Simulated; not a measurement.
# FH₃OZn (built from SMILES [H][H].[OH][Zn][F]): a barrier at many levels of theory

How high is the barrier of this step (Zn1–H5 formed, F2–H4 formed, Zn1–F2 broken, H4–H5 broken), and how far do cheaper methods land from CCSD(T)?

Method: single points in def2-TZVPP on PBE0-D4/def2-TZVP structures; program: unnamed code, Gaussian basis.

Levels: SPW92, PBE-D4, BLYP-D4, r2SCAN-D4, B97M-V, PBE0-D4, B3LYP-D4, r2SCAN0-D4, BHLYP-D4, CAM-B3LYP-D4, wB97X-V, wB97M-V, B2PLYP, PBE-QIDH, RPA on PBE, Hartree-Fock, MP2, CCSD, CCSD(T). The reference is CCSD(T) at the basis limit, from triple and quadruple zeta. Zero-point energies come from PBE0-D4 vibrations.

Cores are frozen in the correlated methods. The 3s and 3p shells of Cu and Zn are frozen; filled d shells are correlated. B3LYP uses VWN-RPA correlation. B2PLYP carries no dispersion term here.

23 further runs of the same task are left out: 23 set aside as unsound or not needed.

### Step 1. The three structures

Charge 0, multiplicity 1. The folders r, ts and p hold the start, the saddle and the end; their coordinates stand in the first inputs.

| pair | r (Å) | ts (Å) | p (Å) |
| --- | --- | --- | --- |
| Zn1–H5 | 2.467 | 1.758 | 1.531 |
| F2–H4 | 2.861 | 1.246 | 0.930 |
| Zn1–F2 | 1.745 | 1.992 | 2.731 |
| H4–H5 | 0.752 | 0.977 | 1.939 |

### Step 2. wB97M-V/def2-TZVPP

File r/in.yaml:

```yaml
crystal:
  periodic: [false, false, false]
  atoms:
    - {symbol: Zn, position_ang: [-0.432758, -0.656758, -0.034250]}
    - {symbol: F, position_ang: [-0.689020, -1.469280, -1.556881]}
    - {symbol: O, position_ang: [-0.159942, 0.182214, 1.494500]}
    - {symbol: H, position_ang: [0.881598, 0.918199, -1.419234]}
    - {symbol: H, position_ang: [0.971750, 1.242463, -0.747130]}
    - {symbol: H, position_ang: [-0.571527, -0.216838, 2.262994]}
basis:
  gaussian: {orbitals: def2-TZVPP}
hamiltonian: {xc: {name: wB97M-V}}
```

File ts/in.yaml:

```yaml
crystal:
  periodic: [false, false, false]
  atoms:
    - {symbol: Zn, position_ang: [0.049749, 0.120878, 0.164898]}
    - {symbol: F, position_ang: [-0.249360, -0.814891, -1.567486]}
    - {symbol: O, position_ang: [-0.283827, 0.114068, 1.909805]}
    - {symbol: H, position_ang: [0.444045, 0.219992, -1.574821]}
    - {symbol: H, position_ang: [0.868824, 0.979987, -1.132341]}
    - {symbol: H, position_ang: [-0.829331, -0.620035, 2.199943]}
basis:
  gaussian: {orbitals: def2-TZVPP}
hamiltonian: {xc: {name: wB97M-V}}
```

File p/in.yaml:

```yaml
crystal:
  periodic: [false, false, false]
  atoms:
    - {symbol: Zn, position_ang: [0.324429, 0.605467, 0.431263]}
    - {symbol: F, position_ang: [-0.326295, -0.966334, -1.705042]}
    - {symbol: O, position_ang: [-0.314695, 0.093049, 2.002836]}
    - {symbol: H, position_ang: [0.204702, -0.228541, -1.900504]}
    - {symbol: H, position_ang: [0.959565, 1.200031, -0.828289]}
    - {symbol: H, position_ang: [-0.847606, -0.703671, 1.999734]}
basis:
  gaussian: {orbitals: def2-TZVPP}
hamiltonian: {xc: {name: wB97M-V}}
```

The command line of these runs was not kept.

Further steps of the session: CCSD(T)/def2-TZVPP; MP2/def2-QZVPP; Vibrations of the start structure; Vibrations of the end structure.

**Question.** What will these runs give? Wanted: barrier, CCSD(T)/CBS; reverse barrier, CCSD(T)/CBS; step energy, CCSD(T)/CBS; barrier with zero-point energy; step energy with zero-point energy; imaginary mode at the saddle; largest T1 diagnostic.

As calculated:

| quantity | value |
| --- | --- |
| barrier, CCSD(T)/CBS | 25.5 kcal/mol |
| reverse barrier, CCSD(T)/CBS | 16.6 kcal/mol |
| step energy, CCSD(T)/CBS | +8.9 kcal/mol |
| barrier with zero-point energy | 25.8 kcal/mol |
| step energy with zero-point energy | +10.8 kcal/mol |
| imaginary mode at the saddle | 969i cm⁻¹ |
| largest T1 diagnostic | 0.017 |

BHLYP-D4 is the best functional here (+0.2 kcal/mol from CCSD(T)/CBS); SPW92 is the worst (-12.4 kcal/mol). By rung, the mean size of the error is: LDA 12.4, GGA 3.9, meta-GGA 3.0, hybrid 2.2, range-separated hybrid 1.7, double hybrid 1.7 kcal/mol. PBE-D4 gives a barrier 5.7 kcal/mol too low, outside chemical accuracy (1 kcal/mol). Every functional without exact exchange puts the forward barrier too low. The barrier rises with the share of exact exchange, from BLYP-D4 through B3LYP-D4 to BHLYP-D4 (-2.1, -1.5, +0.2 kcal/mol). Hartree-Fock, with no correlation, is off by +6.3 kcal/mol. Zero-point motion raises the barrier by 0.3 kcal/mol.

Run times: 135 of the runs behind this (inputs of 2 to 6 atoms) took 0.1 to 35 s of wall time each (median 1.4 s), on 4 threads (processor not recorded). Of these: CCSD(T)/def2-TZVPP (2 runs, 2 atoms), 0.1 to 0.2 s each; PBE-D4/def2-TZVPP (7 runs, 2 to 6 atoms), 0.1 to 1.1 s each; B3LYP-D4/def2-TZVPP (7 runs, 2 to 6 atoms), 0.1 to 2.1 s each; r2SCAN0-D4/def2-TZVPP (7 runs, 2 to 6 atoms), 0.35 to 3 s each; wB97M-V/def2-TZVPP (7 runs, 2 to 6 atoms), 0.2 to 4.8 s each; PBE0-D4/def2-TZVP (2 runs, 6 atoms), 15 to 23 s each. This isn't a like-for-like benchmark. The program was a development build.
